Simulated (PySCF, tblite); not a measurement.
**C₄H₈BNO₂: geometry, infrared bands and NMR shifts**

What infrared bands and NMR shifts should C₄H₈BNO₂ (`C=COB(C)NC=O`) show?

Programs: tblite 0.8.0 and PySCF 2.14.0, with density-fitted response routines of our own. Each step states its level of theory. These are calculated values for one molecule in the gas phase, unless marked as measured. Atoms count from 0, in the outputs and in this text.

### 1 The molecule as given

16 atoms, charge 0, multiplicity 1; geometry from: force field or distance geometry start.

Bonds of the start (Å): C0–C1 1.32, C1–O2 1.35, O2–B3 1.50, B3–C4 1.58, B3–N5 1.53, N5–C6 1.41, C6–O7 1.24, C0–H8 1.08, C0–H9 1.06, C1–H10 1.09, C4–H11 1.09, C4–H12 1.13, C4–H13 1.11, N5–H14 1.05, C6–H15 1.09.

### 2 Geometry optimisation with GFN2-xTB

What the job is given:

```
{"job": {"kind": "relax", "xc": "GFN2-xTB", "basis": "xTB"}, "charge": 0, "multiplicity": 1}
C      2.688200    -0.888000     0.034700
C      2.178300     0.314800    -0.174300
O      0.936800     0.564200    -0.631000
B     -0.333400     0.368200     0.146600
C     -1.031300     1.710300     0.618500
N     -1.091400    -0.919600    -0.165900
C     -2.290600    -1.302800     0.460400
O     -2.801500    -0.590800     1.337600
H      2.126400    -1.795700    -0.158600
H      3.677400    -0.969900     0.413300
H      2.822500     1.159600     0.061100
H     -2.019600     1.582000     1.062500
H     -1.101800     2.360800    -0.300400
H     -0.283800     2.228300     1.256600
H     -0.707800    -1.574300    -0.898800
H     -2.776000    -2.238200     0.193800
```

Launch:

```
$ OMP_NUM_THREADS=1 python probes_run.py task.json out
```

One launch serves the whole session: the jobs run in the order shown.

Log:

```text
step      E/eV     max force
  0    -678.05642    3.237
  1    -678.35513    3.144
  2    -678.58136    1.214
  3    -678.67339    0.869
  4    -678.73052    0.524
  5    -678.75182    0.452
  6    -678.78032    0.371
  7    -678.79628    0.303
  8    -678.80532    0.221
  9    -678.81083    0.205
 10    -678.81615    0.222
 11    -678.82222    0.230
 12    -678.82850    0.208
 13    -678.83430    0.194
 14    -678.83940    0.171
 15    -678.84366    0.154
 16    -678.84661    0.106
 17    -678.84855    0.122
 18    -678.85028    0.124
 19    -678.85249    0.139
 20    -678.85557    0.181
 21    -678.85974    0.187
 22    -678.86593    0.233
 23    -678.87710    0.344
 24    -678.88978    0.603
 25    -678.90941    0.490
 26    -678.94128    0.386
 27    -678.96145    0.424
 28    -678.97332    0.479
 29    -678.99816    0.482
 30    -679.02911    0.492
 31    -679.06225    0.493
 32    -679.08737    0.564
 33    -679.12311    0.715
 34    -679.15121    0.505
 35    -679.17663    0.483
 36    -679.19066    0.391
 37    -679.21336    0.437
 38    -679.23722    0.400
 39    -679.24968    0.341
 40    -679.25894    0.256
 41    -679.26546    0.281
 42    -679.27264    0.274
 43    -679.27978    0.333
 44    -679.28710    0.251
 45    -679.29416    0.186
 46    -679.30142    0.185
 47    -679.30766    0.198
 48    -679.31279    0.249
 49    -679.31594    0.140
 50    -679.31783    0.134
 51    -679.31885    0.111
 52    -679.32021    0.093
 53    -679.32177    0.085
 54    -679.32298    0.090
 55    -679.32392    0.088
 56    -679.32501    0.089
 57    -679.32612    0.087
 58    -679.32705    0.080
 59    -679.32789    0.084
 60    -679.32907    0.091
 61    -679.33095    0.121
 62    -679.33322    0.112
 63    -679.33509    0.103
 64    -679.33626    0.097
 65    -679.33733    0.090
 66    -679.33894    0.109
 67    -679.34081    0.108
 68    -679.34231    0.107
 69    -679.34340    0.094
 70    -679.34447    0.079
 71    -679.34559    0.082
 72    -679.34657    0.069
 73    -679.34727    0.065
 74    -679.34782    0.066
 75    -679.34846    0.064
 76    -679.34935    0.072
 77    -679.35045    0.086
 78    -679.35142    0.079
 79    -679.35231    0.081
 80    -679.35310    0.068
 81    -679.35390    0.057
 82    -679.35445    0.051
 83    -679.35491    0.046
 84    -679.35530    0.039
 85    -679.35558    0.040
 86    -679.35575    0.024
 87    -679.35588    0.020
 88    -679.35597    0.019
 89    -679.35603    0.018
 90    -679.35608    0.021
 91    -679.35613    0.020
 92    -679.35619    0.016
 93    -679.35624    0.015
 94    -679.35628    0.016
 95    -679.35633    0.018
 96    -679.35641    0.023
 97    -679.35651    0.025
 98    -679.35663    0.026
 99    -679.35675    0.028
100    -679.35689    0.033
101    -679.35709    0.038
102    -679.35742    0.050
103    -679.35786    0.063
104    -679.35839    0.073
105    -679.35892    0.065
106    -679.35933    0.051
107    -679.35964    0.064
108    -679.35993    0.044
109    -679.36017    0.032
110    -679.36039    0.048
111    -679.36074    0.042
112    -679.36106    0.039
113    -679.36125    0.041
114    -679.36021    0.163
115    -679.36141    0.029
116    -679.36149    0.029
117    -679.36191    0.087
118    -679.36222    0.070
119    -679.36302    0.075
120    -679.36439    0.094
121    -679.36443    0.236
122    -679.36585    0.103
123    -679.36653    0.058
124    -679.36705    0.127
125    -679.36750    0.048
126    -679.36777    0.033
127    -679.36793    0.030
128    -679.36799    0.022
129    -679.36804    0.013
130    -679.36806    0.014
131    -679.36809    0.018
132    -679.36812    0.019
133    -679.36816    0.018
134    -679.36822    0.019
135    -679.36829    0.021
136    -679.36835    0.021
137    -679.36838    0.011
138    -679.36839    0.012
139    -679.36840    0.011
140    -679.36842    0.015
141    -679.36843    0.007
```

The steps of the relaxation: (not every step is listed)

| step | energy from step 0 (eV) | largest force (eV/Å) |
| --- | --- | --- |
| 0 | 0.0000 | 3.2371 |
| 1 | -0.2987 | 3.1435 |
| 2 | -0.5249 | 1.2137 |
| 3 | -0.6170 | 0.8691 |
| 4 | -0.6741 | 0.5245 |
| 5 | -0.6954 | 0.4521 |
| 6 | -0.7239 | 0.3714 |
| 7 | -0.7399 | 0.3032 |
| 8 | -0.7489 | 0.2212 |
| 20 | -0.7991 | 0.1810 |
| 32 | -1.0309 | 0.5640 |
| 44 | -1.2307 | 0.2513 |
| 56 | -1.2686 | 0.0893 |
| 68 | -1.2859 | 0.1070 |
| 80 | -1.2967 | 0.0679 |
| 92 | -1.2998 | 0.0158 |
| 104 | -1.3020 | 0.0730 |
| 116 | -1.3051 | 0.0294 |
| 128 | -1.3116 | 0.0218 |
| 136 | -1.3119 | 0.0207 |
| 137 | -1.3120 | 0.0110 |
| 138 | -1.3120 | 0.0122 |
| 139 | -1.3120 | 0.0112 |
| 140 | -1.3120 | 0.0154 |
| 141 | -1.3120 | 0.0066 |

Close pairs (by a distance rule), those that changed most:

```
  bond  before (Å)  after (Å)  change (Å)
 O2–B3       1.502      1.347      -0.155
 B3–N5       1.527      1.452      -0.075
 N5–C6       1.406      1.362      -0.044
N5–H14       1.055      1.012      -0.043
C4–H12       1.128      1.087      -0.041
 C6–O7       1.240      1.200      -0.040
C4–H13       1.111      1.086      -0.025
C6–H15       1.087      1.110      +0.023
```

The final coordinates are the input of the step that follows.

### 3 Harmonic vibrations with GFN2-xTB

What the job is given:

```
{"job": {"kind": "ir", "xc": "GFN2-xTB", "basis": "xTB"}, "charge": 0, "multiplicity": 1}
C      2.407146    -1.048064     0.213702
C      2.097715     0.115794    -0.334247
O      1.081099     0.925835     0.047343
B     -0.215505     0.630571     0.260931
C     -1.160360     1.748616     0.848143
N     -0.718199    -0.680532    -0.107855
C     -1.991510    -1.150646     0.000883
O     -2.930863    -0.562836     0.461542
H      1.833572    -1.462788     1.025136
H      3.267972    -1.599783    -0.114825
H      2.696035     0.554228    -1.126072
H     -1.615552     1.418847     1.778681
H     -1.988186     1.955394     0.174895
H     -0.628000     2.676141     1.037021
H     -0.056871    -1.327676    -0.517033
H     -2.086090    -2.184159    -0.392171
```

Log:

```text
mode    cm-1     km/mol
  1      62.0      9.05
  2      93.5      0.13
  3     104.7      1.00
  4     129.1      2.55
  5     156.2      4.01
  6     190.5      6.19
  7     223.0      8.48
  8     295.2      2.52
  9     361.0      3.69
 10     446.0     10.09
 11     550.3     11.56
 12     651.2     14.56
 13     685.5     74.57
 14     723.0     17.08
 15     750.8      8.27
 16     846.3     17.37
 17     863.7     11.74
 18     875.6     92.06
 19     938.9     12.32
 20     970.8     18.69
 21    1002.5     18.50
 22    1108.8     50.81
 23    1137.0     40.02
 24    1200.3    341.57
 25    1270.7    212.64
 26    1310.7    120.58
 27    1371.1    590.25
 28    1384.9    123.82
 29    1390.6     67.26
 30    1410.6     24.73
 31    1469.6      1.86
 32    1477.4      1.26
 33    1688.5    125.99
 34    1782.3    504.09
 35    2734.0    165.49
 36    3024.6     31.53
 37    3034.6     13.36
 38    3052.3      3.80
 39    3054.8     32.00
 40    3115.3     11.24
 41    3158.1     27.10
 42    3411.3      4.36
```

Which atoms move in the most intense modes:

```csv
cm⁻¹,km/mol,atoms
1200,341.6,"B3 36 %, H14 30 %"
1271,212.6,"H10 34 %, B3 22 %, O2 12 %"
1311,120.6,"H10 47 %, O2 22 %, B3 18 %"
1371,590.2,"H14 35 %, N5 33 %"
1385,123.8,"H9 41 %, H8 37 %"
1688,126.0,"C1 50 %, C0 41 %"
1782,504.1,"C6 62 %, O7 36 %"
2734,165.5,H15 94 %
```

### 4 Shielding tensors: PBE0/pcSseg-1

Settings changed since step 3:

```diff
@@ -1,2 +1,2 @@
-{"job": {"kind": "ir", "xc": "GFN2-xTB", "basis": "xTB"}, "charge": 0, "multiplicity": 1}
+{"job": {"kind": "nmr", "xc": "PBE0", "basis": "pcSseg-1"}, "charge": 0, "multiplicity": 1}
 C      2.407146    -1.048064     0.213702
```

Method: GIAO PBE0/pcSseg-1 NMR shielding, non-relativistic, gas phase.

Log:

```text
coarse grid: 13624 points
cycle   1  E = -386.6244074392  dE =  1.292e+00  |g| = 9.844e-01  |ddm| = 3.473e+00
cycle   2  E = -386.1090285003  dE =  5.154e-01  |g| = 1.894e+00  |ddm| = 2.271e+00
cycle   3  E = -386.7996461133  dE = -6.906e-01  |g| = 2.902e-01  |ddm| = 1.770e+00
cycle   4  E = -386.8158952282  dE = -1.625e-02  |g| = 8.654e-02  |ddm| = 2.388e-01
cycle   5  E = -386.8171576301  dE = -1.262e-03  |g| = 2.531e-02  |ddm| = 5.942e-02
cycle   6  E = -386.8172874977  dE = -1.299e-04  |g| = 6.282e-03  |ddm| = 1.839e-02
cycle   7  E = -386.8172941794  dE = -6.682e-06  |g| = 2.593e-03  |ddm| = 5.691e-03
final grid: 132424 points
cycle   8  E = -386.8807827957  dE = -2.017e-05  |g| = 1.741e-02  |ddm| = 2.829e-02
cycle   9  E = -386.8806461209  dE =  1.367e-04  |g| = 3.202e-02  |ddm| = 2.932e-02
cycle  10  E = -386.8808396540  dE = -1.935e-04  |g| = 3.022e-03  |ddm| = 2.055e-02
cycle  11  E = -386.8808415562  dE = -1.902e-06  |g| = 5.188e-04  |ddm| = 2.197e-03
cycle  12  E = -386.8808415966  dE = -4.037e-08  |g| = 2.327e-04  |ddm| = 5.063e-04
cycle  13  E = -386.8808416070  dE = -1.044e-08  |g| = 5.781e-05  |ddm| = 1.888e-04
cycle  14  E = -386.8808416077  dE = -6.726e-10  |g| = 2.161e-05  |ddm| = 5.249e-05
converged SCF energy = -386.8808416077

GIAO shielding tensors (ppm)
atom      isotropic    diamagn.    paramagn.     s11        s22        s33       span
  0 C       82.821     259.123    -176.302    -22.711    108.105    163.070    185.781
  1 C       30.646     250.775    -220.129    -83.170     68.927    106.181    189.351
  2 O      137.151     395.609    -258.458     54.179     96.229    261.045    206.866
  3 B       68.715     197.550    -128.835     31.487     76.352     98.305     66.818
  4 C      181.714     254.134     -72.421    174.691    179.028    191.423     16.733
  5 N      106.238     332.368    -226.130    -19.050    152.932    184.833    203.884
  6 C       21.308     244.060    -222.753    -80.378     51.822     92.479    172.857
  7 O     -150.505     399.373    -549.879   -517.628   -265.829    331.942    849.570
  8 H       26.965      33.816      -6.851     23.645     26.093     31.155      7.510
  9 H       26.807      29.227      -2.421     24.738     26.312     29.370      4.632
 10 H       24.965      29.630      -4.664     21.818     25.820     27.258      5.440
 11 H       30.629      31.478      -0.849     26.626     28.955     36.308      9.682
 12 H       30.666      31.473      -0.807     26.547     29.086     36.365      9.818
 13 H       31.315      31.145       0.170     26.693     29.556     37.696     11.003
 14 H       25.542      37.465     -11.923     20.988     26.749     28.890      7.902
 15 H       23.151      26.687      -3.537     18.949     23.633     26.870      7.921
```

It took 45 s on 1 thread of Arm Neoverse N1, shared host; peak memory 0.73 GiB.

The references, computed at this level on geometries of the same kind, shield at (ppm): 1H TMS 31.72, 13C TMS 186.9, 15N NH3 267.7, 17O H2O 336.1, 11B BF3·OEt2 100.1. Their shielding less the atom's gives the shift. The references are single molecules in the gas phase, so shifts against H2O, NH3, PH3, H3PO4 or CFCl3 are not on the usual liquid scales and can be off by tens of ppm. Atoms listed in one row are averaged.

```csv
atoms,environment,σ (ppm),δ (ppm),δ scaled to CDCl3
C6,amide carbonyl carbon,21.3,165.6,159.7
C1,alkene carbon bearing oxygen,30.6,156.3,150.6
C0,β carbon of an enol-ether or enamine type C=C,82.8,104.1,99.7
C4,methyl carbon bonded to B,181.7,5.2,3.2
H15,hydrogen on an amide carbonyl carbon,23.15,8.57,8.18
H10,hydrogen on an alkene carbon bearing oxygen,24.97,6.75,6.47
H14,hydrogen on an amide-type nitrogen,25.54,6.17,–
H9,hydrogen on a β carbon of an enol-ether or enamine type C=C,26.81,4.91,4.73
H8,hydrogen on a β carbon of an enol-ether or enamine type C=C,26.96,4.75,4.59
"H11, H12, H13",hydrogen on a methyl carbon bonded to B,30.87,0.85,0.90
O7,amide-type carbonyl oxygen,-150.5,486.6,–
O2,"oxygen bonded to C, B",137.2,198.9,–
B3,"boron bonded to C, N, O",68.7,31.4,–
N5,amide-type nitrogen,106.2,161.5,–
```

The scaled column applies a straight-line fit of computed shieldings to shifts measured in CDCl3 (root-mean-square error 0.16 ppm for H, 1.9 ppm for C).

Charges from the same density, by scheme (e):

```
atoms  Mulliken    IAO  Hirshfeld  ESP fit
   C0     -0.26  -0.39      -0.13    -0.51
   C1      0.10   0.07       0.05     0.08
   O2     -0.44  -0.34      -0.14    -0.39
   B3      0.58   0.44       0.25     0.80
   C4     -0.51  -0.59      -0.21    -0.82
   N5     -0.52  -0.42      -0.17    -0.61
   C6      0.38   0.33       0.15     0.50
   O7     -0.40  -0.45      -0.25    -0.50
```

Mayer bond orders: C0–C1 1.93, C1–O2 0.95, O2–B3 1.14, B3–C4 1.07, B3–N5 1.02, N5–C6 1.13, C6–O7 1.97.

### 5 What came out

| quantity | value |
| --- | --- |
| strongest single infrared mode (GFN2-xTB) | 1371 cm⁻¹, 590 km/mol |
| zero-point energy (GFN2-xTB) | 76.5 kcal/mol |
| 13C shifts against TMS (PBE0/pcSseg-1) | 165.6, 156.3, 104.1, 5.2 ppm |
| 1H shifts against TMS (PBE0/pcSseg-1, means over atoms taken as alike) | 8.57, 6.75, 6.17, 4.91, 4.75, 0.85 ppm |
| 17O shifts against H2O (PBE0/pcSseg-1) | 486.6, 198.9 ppm |
| 11B shifts against BF3·OEt2 (PBE0/pcSseg-1) | 31.4 ppm |
| 15N shifts against NH3 (PBE0/pcSseg-1) | 161.5 ppm |

The optimisation took 141 steps and gained 1.312 eV; among the close pairs (by a distance rule), O2–B3 changed most, from 1.502 to 1.347 Å. No mode is imaginary among the 42: a minimum at this level. The strongest single mode, at 1371 cm⁻¹, is spread over many atoms; the largest shares are those of H14, N5. Unscaled tight-binding wavenumbers are off by several per cent, some by more. Its intensities can rank the bands wrongly. The most deshielded carbon is C6 (amide carbonyl carbon), at 165.6 ppm: it is a carbonyl in resonance with an O or N lone pair, the region of acids, esters and amides. At PBE0/pcSseg-1: The largest span, 850 ppm, is at O7, where the paramagnetic term is -550 ppm.
